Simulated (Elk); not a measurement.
# Cu (fcc type): the cost of one run

Computed with Elk 11.2.3 with local patches (DFT LDA, with the methods named in each step, unless a step's input says otherwise).

## 1. The structure to begin with

The structure is cubic, space group Fm-3m (No. 225). Conventional cell: a = 3.629 Å, b = 3.629 Å, c = 3.629 Å, α = 90.00°, β = 90.00°, γ = 90.00°. Around Cu (site symmetry m-3m) lie 12 Cu at 2.57 Å.

As a file:

```xyz
4
Lattice="3.6292 0.0000 0.0000 0.0000 3.6292 0.0000 0.0000 0.0000 3.6292" Properties=species:S:1:pos:R:3 pbc="T T T"
Cu    0.0000    0.0000    0.0000
Cu    1.8146    1.8146    0.0000
Cu    1.8146    0.0000    1.8146
Cu    0.0000    1.8146    1.8146
```

Elk's input and logs are in atomic units (hartree, bohr).

Atoms are numbered in the order of the input: Cu1, Cu2, Cu3, Cu4.

## 2. Ground state, Elk

elk.in

```
tasks
  0
  10

xctype
  3

rgkmax
  7.0

gmaxvr
  12.0

lmaxapw
  8

lmaxo
  6

lmaxi
  3

nrmtscf
  1.5

nempty
  10

epspot
  1e-06

epsengy
  1e-05

maxscl
  120

lradstp
  4

swidth
  0.003

sppath
  './'

avec
  6.85816873237 0.00000000000 0.00000000000
  0.00000000000 6.85816873237 0.00000000000
  0.00000000000 0.00000000000 6.85816873237

atoms
  1
  'Cu.in'
  4
  0.000000000000 0.000000000000 0.000000000000   0.000 0.000 0.000
  0.500000000000 0.500000000000 0.000000000000   0.000 0.000 0.000
  0.500000000000 0.000000000000 0.500000000000   0.000 0.000 0.000
  0.000000000000 0.500000000000 0.500000000000   0.000 0.000 0.000

ngridk
  7 7 7

wplot
  150 100 1
  -0.45 0.75
```

The species files are Elk's own, with the muffin-tin radius (rmt) typed in their fifth line:

```
Cu.in: 0.371391E-06    2.3000    42.9740    500    : rminsp, rmt, rmaxsp, nrmt
```

Run with:

```
> OMP_NUM_THREADS=1 elk
```

**Question.** How long does this run take on 1 thread of Intel Xeon 6975P-C (Granite Rapids), shared host, and how much memory does it need?

About 28 s, with a peak of 0.07 GiB.
